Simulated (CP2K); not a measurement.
**AlSiH4OF (SMILES O[SiH](F)[AlH2]): GFN2-xTB**

Aim: the vertical electron affinity of AlSiH4OF at GFN2-xTB, from 2 runs. 

The calculation is run with CP2K 2026.2.

2 further runs of the same task are left out: 1 that didn't finish, 1 set aside as unsound or not needed.

## 1. The system as given

The species is AlSiH4OF (8 atoms), meant as a singlet with charge 0. SMILES: `O[SiH](F)[AlH2]`. Geometry: a GFN2-xTB relaxation, a rough one for these elements and not checked as a minimum. This is one conformer, not always the lowest.

Bond lengths: O1–Si2 1.638 Å, Si2–F3 1.619 Å, Si2–Al4 2.453 Å, O1–H5 0.950 Å, Si2–H6 1.478 Å, Al4–H7 1.562 Å, Al4–H8 1.572 Å. Angles: O1–Si2–F3 99.0°, O1–Si2–Al4 108.7°, F3–Si2–Al4 107.4°, O1–Si2–H6 107.6°, F3–Si2–H6 100.1°, Al4–Si2–H6 129.6°, Si2–O1–H5 122.8°, Si2–Al4–H7 123.5°, Si2–Al4–H8 120.2°, H7–Al4–H8 115.8°.

## 2. A single-point energy at GFN2-xTB

File molecule.xyz:

```xyz
8

O      0.303970     1.756140    -0.440360
Si     0.450530     0.495730     0.594950
F      2.044180     0.244300     0.465860
Al    -0.678610    -1.452980    -0.376480
H     -0.533760     2.150080    -0.655840
H      0.383230     1.035190     1.969390
H     -0.551850    -2.898480     0.200550
H     -1.417690    -1.329970    -1.758070
```

File mol.inp:

```
&GLOBAL
  PROJECT mol
  RUN_TYPE ENERGY
  PRINT_LEVEL MEDIUM
&END GLOBAL
&FORCE_EVAL
  METHOD QS
  &DFT
    CHARGE 0
    MULTIPLICITY 1
    &QS
      METHOD XTB
      EPS_DEFAULT 1.0E-10
      &XTB
        GFN_TYPE TBLITE
        &TBLITE
          METHOD GFN2
        &END TBLITE
        CHECK_ATOMIC_CHARGES F
      &END XTB
    &END QS
    &POISSON
      PERIODIC NONE
      POISSON_SOLVER ANALYTIC
    &END POISSON
    &SCF
      SCF_GUESS ATOMIC
      EPS_SCF 1.0E-06
      MAX_SCF 150
      ADDED_MOS 2
      &DIAGONALIZATION
        ALGORITHM STANDARD
      &END DIAGONALIZATION
      &MIXING
        METHOD DIRECT_P_MIXING
        ALPHA 0.4
      &END MIXING
      &SMEAR ON
        METHOD FERMI_DIRAC
        ELECTRONIC_TEMPERATURE [K] 300
      &END SMEAR
    &END SCF
    &PRINT
      &MOMENTS
        PERIODIC F
        REFERENCE COM
        MAX_MOMENT 1
      &END MOMENTS
      &MO ON
        ENERGIES T
        OCCUPATION_NUMBERS T
        NDIGITS 6
        &EACH
          QS_SCF 0
        &END EACH
        ADD_LAST NUMERIC
      &END MO
      &HIRSHFELD OFF
      &END HIRSHFELD
    &END PRINT
  &END DFT
  &SUBSYS
    &CELL
      ABC [angstrom] 15.5 17 15.7
      PERIODIC NONE
    &END CELL
    &TOPOLOGY
      COORD_FILE_NAME molecule.xyz
      COORD_FILE_FORMAT XYZ
      &CENTER_COORDINATES
      &END CENTER_COORDINATES
    &END TOPOLOGY
  &END SUBSYS
&END FORCE_EVAL
```

Run with:

```
$ OMP_NUM_THREADS=1 cp2k.psmp mol.inp > mol.out
```

Log:

```text
CP2K| version string:                                       CP2K version 2026.2
 CP2K| Input file name                                                   mol.inp

 GLOBAL| Basis set file name                                           BASIS_SET
 GLOBAL| Potential file name                                           POTENTIAL
 GLOBAL| Coordinate file name                                       molecule.xyz
 GLOBAL| Method name                                                        CP2K
 GLOBAL| Project name                                                        mol
 GLOBAL| Run type                                                         ENERGY
 GLOBAL| FFT library                                                       FFTW3
 GLOBAL| Diagonalization library                                       ScaLAPACK
 GLOBAL| Global print level                                               MEDIUM
 GLOBAL| Total number of message passing processes                             1
 GLOBAL| Number of threads for this process                                    1
 GLOBAL| CPU model name           Intel(R) Xeon(R) Platinum 8259CL CPU @ 2.50GHz

 CELL| Volume [angstrom^3]:                                          4136.950000
 CELL| Vector a [angstrom]:      15.500     0.000     0.000   |a| =    15.500000
 CELL| Vector b [angstrom]:       0.000    17.000     0.000   |b| =    17.000000
 CELL| Vector c [angstrom]:       0.000     0.000    15.700   |c| =    15.700000
 CELL| Angle (b,c), alpha [degree]:                                    90.000000
 CELL| Angle (a,c), beta  [degree]:                                    90.000000
 CELL| Angle (a,b), gamma [degree]:                                    90.000000
 CELL| Numerically orthorhombic:                                             YES
 CELL| Periodicity                                                          NONE

 GENERATE|  Preliminary Number of Bonds generated:                             0
 GENERATE|  Achieved consistency in connectivity generation.

                  #####   #####        #     #   #     #       #
                 #     # #     #      #    ##### #     #   # #####  ####
                 #     # #           #       #   ###   #       #   #    #
                 #     #  #####     #        #   #  #  #   #   #   ######
                 #   # #       #   #         #   #   # #   #   #   #
                 #    #  #     #  #          #   #  #  # # #   #    #   #
                  #### #  #####  #           #   ###   ##  #   #     ###

                                   GFN2-xTB
                                 Version 0.0

 xTB| Parameter file                                             xTB1_parameters
 xTB| Basis expansion STO-NG                                                   6
 xTB| Basis expansion STO-NG for Hydrogen                                      4
 xTB| Repulsive pair potential accuracy                               0.1000E-09
 xTB| Repulsive enhancement factor                                      0.000000
 xTB| Halogen interaction potential                                            T
 xTB| Halogen interaction potential cutoff radius                         20.000
 xTB| Nonbonded interactions                                                   F
 xTB| vdW potential type:                                              DFTD3(BJ)
 xTB| D3 Dispersion: Parameter                                         dftd3.dat
 xTB| Huckel constants ks kp kd                        1.850     2.250     2.000
 xTB| Huckel constants ksp k2sh                                  2.080     2.850
 xTB| Mataga-Nishimoto exponent                                            2.000
 xTB| Repulsion potential exponent                                         1.500
 xTB| Coordination number scaling kcn(s) kcn(p) kc     0.006    -0.003    -0.005
 xTB| Electronegativity scaling                                           -0.007
 xTB| Halogen potential scaling kxr kx2                          1.300     0.440
 xTB| SCC mixer:                                                       AUTO
 xTB| tblite accuracy:                                                 1.000E+00
 xTB| tblite SCC mixer damping:                                            0.400
 xTB| tblite SCC mixer iterations:                                           250
 xTB| tblite SCC mixer memory:                                               250
 xTB| tblite SCC mixer solver:                                         GVD
 xTB| tblite SCC mixer omega0:                                         1.000E-02
 xTB| tblite SCC mixer min weight:                                     1.000E+00
 xTB| tblite SCC mixer max weight:                                     1.000E+05
 xTB| tblite SCC mixer weight factor:                                  1.000E-02

 ATOMIC KIND INFORMATION

  1. Atomic kind: O                                     Number of atoms:       1

     Orbital Basis Set                                                 O _STO-4G

       Number of orbital shell sets:                                           2
       Number of orbital shells:                                               2
       Number of primitive Cartesian functions:                                8
       Number of Cartesian basis functions:                                    4
       Number of spherical basis functions:                                    4
       Norm type:                                                              3

     AE Potential information for                                         Oxygen
       Gaussian exponent of the core charge distribution:               3.753049
       Electronic configuration (s p d ...):                       2   4   0   0

[... 117 lines left out ...]
 POISSON| Solver                                                        ANALYTIC
 POISSON| Periodicity                                                       NONE

 Extrapolation method: initial_guess

 Number of electrons:                                                         24
 Number of occupied orbitals:                                                 12
 Number of molecular orbitals:                                                30

 Number of orbital functions:                                                 30
 Number of independent orbital functions:                                     30

 SCF WAVEFUNCTION OPTIMIZATION

  Step     Update method      Time    Convergence         Total energy    Change
  ------------------------------------------------------------------------------
     1 TBLite/Diag 0.40E+00    0.0     0.91997454       -11.3915481032 -1.14E+01
     2 TBLite/Diag 0.40E+00    0.0     1.06576612       -12.6971237463 -1.31E+00
     3 TBLite/Diag 0.40E+00    0.0     0.51138431       -13.6765994377 -9.79E-01
     4 TBLite/Diag 0.40E+00    0.0     0.05632436       -13.7123313707 -3.57E-02
     5 TBLite/Diag 0.40E+00    0.0     0.05915237       -13.7238015653 -1.15E-02
     6 TBLite/Diag 0.40E+00    0.0     0.03454525       -13.7188139978  4.99E-03
     7 TBLite/Diag 0.40E+00    0.0     0.03580615       -13.7239478989 -5.13E-03
     8 TBLite/Diag 0.40E+00    0.0     0.00142245       -13.7239562263 -8.33E-06
     9 TBLite/Diag 0.40E+00    0.0     0.00094393       -13.7239571346 -9.08E-07
    10 TBLite/Diag 0.40E+00    0.0     0.00022035       -13.7239571609 -2.64E-08
    11 TBLite/Diag 0.40E+00    0.0     0.00031591       -13.7239575440 -3.83E-07
    12 TBLite/Diag 0.40E+00    0.0     0.00006012       -13.7239575430  1.02E-09
    13 TBLite/Diag 0.40E+00    0.0     0.00002711       -13.7239575470 -3.97E-09
    14 TBLite/Diag 0.40E+00    0.0     0.00000407       -13.7239575471 -6.94E-11
    15 TBLite/Diag 0.40E+00    0.0     0.00000232       -13.7239575471 -1.19E-11
    16 TBLite/Diag 0.40E+00    0.0     0.00000080       -13.7239575471 -1.96E-12

  *** SCF run converged in    16 steps ***

  Core Hamiltonian energy:                                    -13.85201957591966
  Repulsive potential energy:                                   0.06604467800447
  Electrostatic energy:                                         0.06608056631840
  Self-consistent dispersion energy:                           -0.00406668045044
  Non-self consistent dispersion energy:                        0.00000346498284
  Correction for halogen bonding:                               0.00000000000000
  Electronic entropic energy:                                  -0.00000000000000
  Fermi energy:                                                -0.27780223494329

  Total energy:                                               -13.72395754706438
  Total energy (extrapolated to T->0):                        -13.72395754706438

 MULLIKEN POPULATION ANALYSIS

  # Atom   Element   Kind        Atomic population                    Net charge
       1     O          1                 6.476037                     -0.476037
       2     Si         2                 3.485658                      0.514342
       3     F          3                 7.297010                     -0.297010
[... 4 lines of this table left out ...]
       8     H          5                 1.166624                     -0.166624
 # Total charge                          24.000000                      0.000000

 TB_DIPOLE| Dipole type                                             non-periodic
 TB_DIPOLE| Ref. Point [Bohr]      14.77452456      16.89846273      14.79756653
 TB_DIPOLE| Moment [a.u.]          -1.17851703       0.16288643       0.32206585
 TB_DIPOLE| Moment [Debye]         -2.99549123       0.41401596       0.81860966
 TB_DIPOLE| Derivative [a.u.]       0.00000000       0.00000000       0.00000000

 MO| EIGENVALUES AND OCCUPATION NUMBERS
 MO|
 MO|  Index      Eigenvalue [a.u.]        Eigenvalue [eV]             Occupation
 MO|      1              -0.835454             -22.733870               2.000000
 MO|      2              -0.716426             -19.494942               2.000000
 MO|      3              -0.639581             -17.403873               2.000000
[... 26 lines of this table left out ...]
 MO|     30               1.175683              31.991961               0.000000
 MO| Sum:                                                              24.000000
 MO| E(Fermi):           -0.277802 a.u.         -7.559383 eV
 MO| Band gap:            0.129612 a.u.          3.526924 eV

 ENERGY| Total FORCE_EVAL ( QS ) energy [hartree]            -13.723957547064384

 MEMORY| Estimated peak process memory [MiB]                                 188

 -------------------------------------------------------------------------------
 ----                             MULTIGRID INFO                            ----
 -------------------------------------------------------------------------------
 total grid count     :          1722              cutoff [a.u.]            1.00

 -------------------------------------------------------------------------------
 -                                                                             -
 -                                T I M I N G                                  -
 -                                                                             -
 -------------------------------------------------------------------------------
 SUBROUTINE                       CALLS  ASD         SELF TIME        TOTAL TIME
                                MAXIMUM       AVERAGE  MAXIMUM  AVERAGE  MAXIMUM
 CP2K                                 1  1.0    0.005    0.005    0.068    0.068
 qs_energies                          1  2.0    0.000    0.000    0.054    0.054
 scf_env_do_scf                       1  3.0    0.000    0.000    0.049    0.049
 scf_env_do_scf_inner_loop           16  4.0    0.005    0.005    0.049    0.049
 qs_scf_new_mos                      16  5.0    0.000    0.000    0.036    0.036
 calculate_dm_sparse                 17  6.0    0.000    0.000    0.018    0.018
 cp_dbcsr_plus_fm_fm_t               17  7.0    0.000    0.000    0.018    0.018
 dbcsr_multiply_generic              17  8.0    0.001    0.001    0.013    0.013
 copy_dbcsr_to_fm                    33  6.4    0.000    0.000    0.009    0.009
 dbcsr_complete_redistribute         67  8.2    0.003    0.003    0.008    0.008
 eigensolver                         17  6.0    0.001    0.001    0.008    0.008
 make_m2s                            34  9.0    0.000    0.000    0.007    0.007
 qs_ks_update_qs_env                 16  5.0    0.000    0.000    0.006    0.006
 qs_diis_b_step                      15  6.0    0.000    0.000    0.006    0.006
 cp_fm_syevd                         17  7.0    0.000    0.000    0.006    0.006
 -------------------------------------------------------------------------------

 -------------------------------------------------------------------------------
```

It took 1.1 s on 1 thread of Intel Xeon Platinum 8259CL at 2.50GHz (Skylake/Cascade Lake), shared host; peak memory 0.19 GiB.

[end of part 1 of 2]
